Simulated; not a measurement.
# A two-dimensional sheet of GaN of the honeycomb type: a line through a two-coordinate scan

How does the energy of a two-dimensional sheet of GaN of the honeycomb type (2 atoms in the cell) vary with lattice constant a of the sheet (both vectors scaled alike), at buckling: height of Ga1 above N2 = 0.143 Å?

Program: an electronic-structure code. Level of theory: DFT LDA, scalar-relativistic, plane waves, PAW. These are calculated values, not measurements.

29 further runs of the same task are left out: 29 set aside as unsound or not needed.

### Step 1. The structure to begin with

The structure is trigonal, space group P3m1 (No. 156). Conventional cell: a = 2.917 Å, b = 2.917 Å, c = 28.000 Å, α = 90.00°, β = 90.00°, γ = 120.00°. Around Ga (site symmetry 3m) lie 3 N at 1.69 Å. N (site symmetry 3m) is surrounded by 3 Ga at 1.69 Å.

Coordinates:

```
Ga N
1.0
     2.91700    0.00000    0.00000
    -1.45850    2.52620    0.00000
     0.00000    0.00000   28.00000
Ga N
1 1
Direct
  0.33333 0.66667 0.50255
  0.66667 0.33333 0.49745
```

This is the geometry of the first run shown, built on a cell relaxed beforehand with the same method.

### Step 2. What is varied

Atoms count from 1 in the order of the input.

The lattice constant and the buckling of a sheet are varied, nothing relaxed.

The axes are (1) lattice constant a of the sheet (both vectors scaled alike): 8 values from 2.917 to 3.343 Å; (2) buckling: height of Ga1 above N2: 8 values from 0.000 to 1.000 Å.

Nothing else is relaxed. Points are written as (first, second).

### Step 3. Point (2.917 Å, 0.143 Å)

Along c the cell is not periodic, so the sheet has no images above or below.

Input file input.yaml:

```yaml
crystal:
  lattice:
    - [2.917, 0.0, 0.0]
    - [-1.4585, 2.5261961029, 0.0]
    - [0.0, 0.0, 28.0]
  atoms:
    - { symbol: Ga, position: [0.3333333333, 0.6666666667, 0.5025535714] }
    - { symbol: "N", position: [0.6666666667, 0.3333333333, 0.4974464286] }
  periodic: [true, true, false]
basis:
  ecutwfc: 420
kpoints:
  mp_grid: { grid: [12, 12, 1] }
hamiltonian:
  xc: lda
  pseudopotentials: { kind: paw, paw: { folder: soft_1 } }
scf:
  occupations: { method: gaussian, width: 0.02 }
output:
  forces: true
  stress: true
  eigenvalues: true
```

On the command line:

```console
> dft run input.yaml --threads 1 --pin off --max-ram 3072MiB --backend cpu --events-out ev --progress --plain --runs-dir out
```

Standard output, cut to the lines that bear on the results:

```text
Warning: <dir> the record states the generating functional pbe (its physics header spells it `PBE`), which answers neither for hamiltonian.xc's functional nor for the lda family's — results may be inconsistent (PPs are generated against a specific XC)
[...]
Warning: RAYON_NUM_THREADS=1 ignored (pool sized by the plan → 1); use --threads N
[...]
Pseudopotentials: kind: paw
Pseudopotential: Ga, paw, valence charge 13, recommended cutoff 420 eV (normal), <dir>
Pseudopotential: N, paw, valence charge 5, recommended cutoff 420 eV (normal), <dir>
Functional definition: SPW92
[...]
Crystal: 2 atoms, lattice volume = 206.330 Å³
Basis set: ecut = 420 eV, 3993 PW (Γ)
Bands: 13, of which v1, the nominal top of the filled ones, is band 9 counted from 1 (8 counted from 0)
Symmetry: 6 space group operations
Space group: P3m1 (ITA 156), of the structure as read, at distance tolerance 5.9e-5 Å
k-points: 19 of 144 (time reversal used)
[...]
SCF iter   1: F=—  HF=-4083.783478 eV  |F-HF|=—  |Δ(HF+E_count)|=         —  Δρ=6.69e-2  dr2=1.14e1  ethr=3.10e-3  ⟨swp⟩=11.1  Hψ=2328  notcnv=0
[...]
SCF iter  11: F=-4080.230407 eV  HF=-4080.230407 eV  |F-HF|=3.93e-9  |Δ(HF+E_count)|=   2.33e-8  Δρ=8.14e-7  dr2=3.19e-9  ethr=5.18e-10  ⟨swp⟩=3.7  Hψ=951  notcnv=0
[...]
SCF converged after 11 iterations
Free energy (F): -4080.230407 eV
[...]
E sigma→0 (E₀):  -4080.230407 eV
Fermi energy:    -3.655681 eV
[...]
--- Forces (eV/Å), atoms counted from 1 ---
  atom   1  Ga     0.00000000     0.00000000    -0.07159434
  atom   2  N      0.00000000     0.00000000     0.07151053
[...]
--- 2D stress c σ (N/m, compression-positive) ---
       25.257065      -0.000000       0.000000
        0.000000      25.257065       0.000000
        0.000000       0.000000       0.000000
  P = ½ c Tr σ = 25.2571 N/m
--- Band table (eV; the first three rows and the last of 19) ---
  k-point 0: bands = ["-22.0877", "-19.0350", "-19.0350", "-18.2373", "-18.2373", "-17.5975", "-9.1778", "-4.9092", "-4.9092", "-2.4023 (-2.4023°)", "-0.5415 (-0.5772°?)", "-0.1187", "0.4649"]
[...]
  ° read free of the cell's end (the report's vacuum.weakly_bound_levels)
  °? not known for the slab's own: over its row's bound_up_to_ev there, or no deeper under its free states than its continued_xc_part_ev in size
```

Run time: 7.2 s. Hardware: 1 thread of Intel Xeon Platinum 8259CL at 2.50GHz (Skylake/Cascade Lake), shared host; peak memory 0.38 GiB.

This gives gap on the mesh 2.51 eV; ionisation potential 4.39 eV (top face), 5.43 eV (bottom face); electron affinity 1.88 eV (top face), 2.92 eV (bottom face).

### Step 4. Point (3.039 Å, 0.143 Å)

input.yaml, as its differences from that of step 3:

```diff
@@ -2,4 +2,4 @@
   lattice:
-    - [2.917, 0.0, 0.0]
-    - [-1.4585, 2.5261961029, 0.0]
+    - [3.039, 0.0, 0.0]
+    - [-1.5195, 2.6318512021, 0.0]
     - [0.0, 0.0, 28.0]
```

On the command line:

```console
> dft run input.yaml --threads 1 --pin off --max-ram 3072MiB --backend cpu --events-out ev --progress --plain --runs-dir out
```

Standard output, cut to the lines that bear on the results:

```text
Warning: <dir> the record states the generating functional pbe (its physics header spells it `PBE`), which answers neither for hamiltonian.xc's functional nor for the lda family's — results may be inconsistent (PPs are generated against a specific XC)
[...]
Warning: RAYON_NUM_THREADS=1 ignored (pool sized by the plan → 1); use --threads N
[...]
Pseudopotentials: kind: paw
Pseudopotential: Ga, paw, valence charge 13, recommended cutoff 420 eV (normal), <dir>
Pseudopotential: N, paw, valence charge 5, recommended cutoff 420 eV (normal), <dir>
Functional definition: SPW92
[...]
Crystal: 2 atoms, lattice volume = 223.949 Å³
Basis set: ecut = 420 eV, 4341 PW (Γ)
Bands: 13, of which v1, the nominal top of the filled ones, is band 9 counted from 1 (8 counted from 0)
Symmetry: 6 space group operations
Space group: P3m1 (ITA 156), of the structure as read, at distance tolerance 6.1e-5 Å
k-points: 19 of 144 (time reversal used)
[...]
SCF iter   1: F=—  HF=-4083.969026 eV  |F-HF|=—  |Δ(HF+E_count)|=         —  Δρ=6.02e-2  dr2=1.04e1  ethr=3.10e-3  ⟨swp⟩=10.3  Hψ=2174  notcnv=0
[...]
SCF iter  10: F=-4080.890684 eV  HF=-4080.890684 eV  |F-HF|=1.12e-8  |Δ(HF+E_count)|=   2.05e-7  Δρ=1.69e-6  dr2=5.31e-9  ethr=5.56e-10  ⟨swp⟩=8.8  Hψ=2256  notcnv=0
[...]
SCF converged after 10 iterations
Free energy (F): -4080.890684 eV
[...]
E sigma→0 (E₀):  -4080.890684 eV
Fermi energy:    -4.113251 eV
[...]
--- Forces (eV/Å), atoms counted from 1 ---
  atom   1  Ga     0.00000000    -0.00000000    -0.42977254
  atom   2  N      0.00000000    -0.00000000     0.42984822
[...]
--- 2D stress c σ (N/m, compression-positive) ---
        9.549732       0.000000       0.000000
        0.000000       9.549732       0.000000
        0.000000       0.000000       0.000000
  P = ½ c Tr σ = 9.5497 N/m
--- Band table (eV; the first three rows and the last of 19) ---
  k-point 0: bands = ["-21.5059", "-19.0474", "-19.0474", "-18.5255", "-18.5255", "-17.8586", "-8.7930", "-5.4575", "-5.4575", "-2.7691", "-0.6564 (-0.6642°)", "-0.1294", "0.3371"]
[...]
  ° read free of the cell's end (the report's vacuum.weakly_bound_levels)
```

Wall time 7.6 s (1 thread of Intel Xeon Platinum 8259CL at 2.50GHz (Skylake/Cascade Lake), shared host); peak memory 0.42 GiB.

This gives gap on the mesh 2.69 eV; ionisation potential 4.98 eV (top face), 5.93 eV (bottom face); electron affinity 2.29 eV (top face), 3.25 eV (bottom face).

### Step 5. Grid point (3.100 Å, 0.143 Å)

input.yaml, as its differences from that of step 4:

```diff
@@ -2,4 +2,4 @@
   lattice:
-    - [3.039, 0.0, 0.0]
-    - [-1.5195, 2.6318512021, 0.0]
+    - [3.1, 0.0, 0.0]
+    - [-1.55, 2.6846787517, 0.0]
     - [0.0, 0.0, 28.0]
```

On the command line:

```console
> dft run input.yaml --threads 1 --pin off --max-ram 3072MiB --backend cpu --events-out ev --progress --plain --runs-dir out
```

Standard output, cut to the lines that bear on the results:

```text
Warning: <dir> the record states the generating functional pbe (its physics header spells it `PBE`), which answers neither for hamiltonian.xc's functional nor for the lda family's — results may be inconsistent (PPs are generated against a specific XC)
[...]
Warning: RAYON_NUM_THREADS=1 ignored (pool sized by the plan → 1); use --threads N
[...]
Pseudopotentials: kind: paw
Pseudopotential: Ga, paw, valence charge 13, recommended cutoff 420 eV (normal), <dir>
Pseudopotential: N, paw, valence charge 5, recommended cutoff 420 eV (normal), <dir>
Functional definition: SPW92
[...]
Crystal: 2 atoms, lattice volume = 233.030 Å³
Basis set: ecut = 420 eV, 4521 PW (Γ)
Bands: 13, of which v1, the nominal top of the filled ones, is band 9 counted from 1 (8 counted from 0)
Symmetry: 6 space group operations
Space group: P3m1 (ITA 156), of the structure as read, at distance tolerance 6.2e-5 Å
k-points: 19 of 144 (time reversal used)
[...]
SCF iter   1: F=—  HF=-4083.912218 eV  |F-HF|=—  |Δ(HF+E_count)|=         —  Δρ=5.74e-2  dr2=1.00e1  ethr=3.10e-3  ⟨swp⟩=9.8  Hψ=2154  notcnv=0
[...]
SCF iter  10: F=-4081.024116 eV  HF=-4081.024116 eV  |F-HF|=1.85e-8  |Δ(HF+E_count)|=   7.20e-7  Δρ=3.94e-6  dr2=2.59e-8  ethr=5.56e-10  ⟨swp⟩=9.5  Hψ=2182  notcnv=0
[...]
SCF converged after 10 iterations
Free energy (F): -4081.024116 eV
[...]
E sigma→0 (E₀):  -4081.024116 eV
Fermi energy:    -4.335686 eV
[...]
--- Forces (eV/Å), atoms counted from 1 ---
  atom   1  Ga    -0.00000000     0.00000000    -0.53804565
  atom   2  N      0.00000000     0.00000000     0.53812811
[...]
--- 2D stress c σ (N/m, compression-positive) ---
        3.859383       0.000000       0.000000
       -0.000000       3.859383       0.000000
        0.000000       0.000000       0.000000
  P = ½ c Tr σ = 3.8594 N/m
--- Band table (eV; the first three rows and the last of 19) ---
  k-point 0: bands = ["-21.2520", "-19.0880", "-19.0880", "-18.6746", "-18.6746", "-17.9848", "-8.6175", "-5.6770", "-5.6770", "-3.0217", "-0.7308 (-0.7344°)", "-0.1349", "0.2569"]
[...]
  ° read free of the cell's end (the report's vacuum.weakly_bound_levels)
```

Wall time 11 s (1 thread of Intel Xeon Platinum 8259CL at 2.50GHz (Skylake/Cascade Lake), shared host); peak memory 0.43 GiB.

From the log: gap on the mesh 2.63 eV; ionisation potential 5.19 eV (top face), 6.11 eV (bottom face); electron affinity 2.57 eV (top face), 3.48 eV (bottom face).

### Step 6. The run at (3.160 Å, 0.143 Å)

input.yaml, as its differences from that of step 5:

```diff
@@ -2,4 +2,4 @@
   lattice:
-    - [3.1, 0.0, 0.0]
-    - [-1.55, 2.6846787517, 0.0]
+    - [3.16, 0.0, 0.0]
+    - [-1.58, 2.736640276, 0.0]
     - [0.0, 0.0, 28.0]
```

On the command line:

```console
> dft run input.yaml --threads 1 --pin off --max-ram 3072MiB --backend cpu --events-out ev --progress --plain --runs-dir out
```

Standard output, cut to the lines that bear on the results:

```text
[...]
SCF converged after 10 iterations
Free energy (F): -4081.055021 eV
[...]
E sigma→0 (E₀):  -4081.055021 eV
Fermi energy:    -4.492871 eV
[...]
--- Forces (eV/Å), atoms counted from 1 ---
  atom   1  Ga    -0.00000000     0.00000000    -0.60908373
  atom   2  N      0.00000000     0.00000000     0.60929224
[...]
--- 2D stress c σ (N/m, compression-positive) ---
       -0.633888       0.000000       0.000000
       -0.000000      -0.633888      -0.000000
        0.000000       0.000000       0.000000
  P = ½ c Tr σ = -0.6339 N/m
--- Band table (eV; the first three rows and the last of 19) ---
  k-point 0: bands = ["-21.0273", "-19.1459", "-19.1459", "-18.8228", "-18.8228", "-18.1012", "-8.4546", "-5.8621", "-5.8621", "-3.3116", "-0.8058 (-0.8075°)", "-0.1385", "0.1814"]
[...]
  ° read free of the cell's end (the report's vacuum.weakly_bound_levels)
```

Wall time 9 s (1 thread of Intel Xeon Platinum 8259CL at 2.50GHz (Skylake/Cascade Lake), shared host); peak memory 0.43 GiB.

From the log: gap on the mesh 2.36 eV; ionisation potential 5.24 eV (top face), 6.11 eV (bottom face); electron affinity 2.88 eV (top face), 3.75 eV (bottom face).

### Step 7. Point (3.221 Å, 0.143 Å)

input.yaml, as its differences from that of step 6:

```diff
@@ -2,4 +2,4 @@
   lattice:
-    - [3.16, 0.0, 0.0]
-    - [-1.58, 2.736640276, 0.0]
+    - [3.221, 0.0, 0.0]
+    - [-1.6105, 2.7894678256, 0.0]
     - [0.0, 0.0, 28.0]
```

On the command line:

```console
> dft run input.yaml --threads 1 --pin off --max-ram 3072MiB --backend cpu --events-out ev --progress --plain --runs-dir out
```

Standard output, cut to the lines that bear on the results:

```text
[...]
SCF converged after 10 iterations
Free energy (F): -4081.001857 eV
[...]
E sigma→0 (E₀):  -4081.001857 eV
Fermi energy:    -4.666334 eV
[...]
--- Forces (eV/Å), atoms counted from 1 ---
  atom   1  Ga     0.00000000     0.00000000    -0.65157460
  atom   2  N     -0.00000000     0.00000000     0.65176083
[...]
--- 2D stress c σ (N/m, compression-positive) ---
       -4.265183       0.000000       0.000000
        0.000000      -4.265183       0.000000
        0.000000       0.000000       0.000000
  P = ½ c Tr σ = -4.2652 N/m
--- Band table (eV; the first three rows and the last of 19) ---
  k-point 0: bands = ["-20.8262", "-19.2182", "-19.2182", "-18.9723", "-18.9723", "-18.2067", "-8.2984", "-6.0238", "-6.0238", "-3.6402", "-0.8787 (-0.8796°)", "-0.1428", "0.1141"]
[...]
  ° read free of the cell's end (the report's vacuum.weakly_bound_levels)
```

Run time: 8.2 s. Hardware: 1 thread of Intel Xeon Platinum 8259CL at 2.50GHz (Skylake/Cascade Lake), shared host; peak memory 0.44 GiB.

Read from this run: gap on the mesh 2.05 eV; ionisation potential 5.28 eV (top face), 6.11 eV (bottom face); electron affinity 3.23 eV (top face), 4.05 eV (bottom face).

### Step 8. Grid point (3.343 Å, 0.143 Å)

input.yaml, as its differences from that of step 7:

```diff
@@ -2,4 +2,4 @@
   lattice:
-    - [3.221, 0.0, 0.0]
-    - [-1.6105, 2.7894678256, 0.0]
+    - [3.343, 0.0, 0.0]
+    - [-1.6715, 2.8951229249, 0.0]
     - [0.0, 0.0, 28.0]
```

On the command line:

```console
> dft run input.yaml --threads 1 --pin off --max-ram 3072MiB --backend cpu --events-out ev --progress --plain --runs-dir out
```

Standard output:

```text
[... 37 lines left out ...]
SCF 1 converged in 10 iterations: F = -4080.698200 eV  dr2 = 4.20e-9
SCF converged after 10 iterations
Free energy (F): -4080.698200 eV
Harris-Foulkes:  -4080.698200 eV  (|F-HF|=2.89e-9)
Internal energy: -4080.698200 eV  (E = F + TS)
E sigma→0 (E₀):  -4080.698200 eV
Fermi energy:    -5.034814 eV
--- Per-component energies (eV) ---
  E_band       = -279.318416
  E_kinetic    = 233.697465
  E_local      = -21123.820778  (includes V_loc(G=0)·N_el)
  E_nonlocal   = -53.490445
  E_hartree    = 10613.192645
  E_xc         = -118.298006
  E_vxc        = -126.780165  (∫ρ·V_xc dr)
  E_paw        = -2036.504913  (= ΣΔE_a)
  E_vpaw       = -435.305897  (= ΣTr[D̂ρ^β])
  E_aug_tail   = 0.000581  (compensation charges beyond the density's cutoff)
  E_ewald      = 8402.716725
  E_core_change = 1.808525  (= ΣΔE_core)
  E_smearing   = -0.000000  (= −TS)
  E_closure    = -0.000000  (closes the sum)
  Σ components = -4080.698200   (vs F -4080.698200, Δ=0.00e0)
--- Forces (eV/Å), atoms counted from 1 ---
  atom   1  Ga    -0.00000000    -0.00000000    -0.66791228
  atom   2  N      0.00000000    -0.00000000     0.66794994
  max |Σ_I F_I| component: 3.77e-5 eV/Å
--- 2D stress c σ (N/m, compression-positive) ---
       -9.297882      -0.000000      -0.000000
       -0.000000      -9.297882      -0.000000
        0.000000       0.000000       0.000000
  P = ½ c Tr σ = -9.2979 N/m
--- Band table (eV; the first three rows and the last of 19) ---
  k-point 0: bands = ["-20.5156", "-19.3924", "-19.3924", "-19.2633", "-19.2633", "-18.3613", "-8.0126", "-6.2776", "-6.2776", "-4.3557", "-1.0083 (-1.0086°)", "-0.1739", "0.0231"]
  k-point 1: bands = ["-20.4817", "-19.3978", "-19.3798", "-19.2684", "-19.2636", "-18.3136", "-7.9265", "-6.9180", "-6.3960", "-3.8275", "-0.9037 (-0.9039°)", "-0.0786", "0.1573"]
  k-point 2: bands = ["-20.3956", "-19.4083", "-19.3462", "-19.2823", "-19.2635", "-18.1671", "-8.1734", "-7.5731", "-6.7016", "-3.0042", "-0.6603 (-0.6604°)", "0.2033", "0.5433"]
  k-point 18: bands = ["-20.1009", "-19.4246", "-19.3264", "-19.3076", "-19.1910", "-16.8418", "-11.2238", "-9.6411", "-5.7141", "-1.3594", "0.8919", "2.2451", "3.4615"]
  ° read free of the cell's end (the report's vacuum.weakly_bound_levels)
```

Run time: 7.9 s. Hardware: 1 thread of Intel Xeon Platinum 8259CL at 2.50GHz (Skylake/Cascade Lake), shared host; peak memory 0.44 GiB.

This gives gap on the mesh 1.36 eV; ionisation potential 5.34 eV (top face), 6.09 eV (bottom face); electron affinity 3.98 eV (top face), 4.73 eV (bottom face).

### Step 9. What came out

| lattice constant a of the sheet (both vectors scaled alike) (Å) | step | energy (meV/atom) | slope (meV/atom per Å) | band gap on the k-mesh (eV) |
| --- | --- | --- | --- | --- |
| 2.917 | 3 | 412 | −3982 | 2.51 |
| 2.978 | – | 211 | −2671 | 2.64 |
| 3.039 | 4 | 82 | −1569 | 2.69 |
| 3.100 | 5 | 15 | −647 | 2.63 |
| 3.160 | 6 | 0 | 108 | 2.36 |
| 3.221 | 7 | 27 | 743 | 2.05 |
| 3.282 | – | 88 | 1261 | 1.71 |
| 3.343 | 8 | 178 | 1680 | 1.36 |

Energies count from the lowest point of the line. Rows without a step come from runs not printed here or follow by symmetry. Slopes come from the forces (and the stress, where the cell changes), not from differences of energies.

In words: Along the line the energy is lowest at 3.160 Å. A fit to energies and slopes at the lowest point and its two neighbours puts the minimum at 3.1508 Å, with a curvature of about 12000 meV/atom per Å². The highest point computed, at 2.917 Å, lies 412 meV/atom above the lowest. This is one cut through a surface in two coordinates; the map's lowest point lies off it. The gap on the mesh closes on part of the grid.

The gaps are Kohn-Sham values of a semilocal functional, not quasiparticle or optical gaps. Such gaps usually fall short of the measured ones.
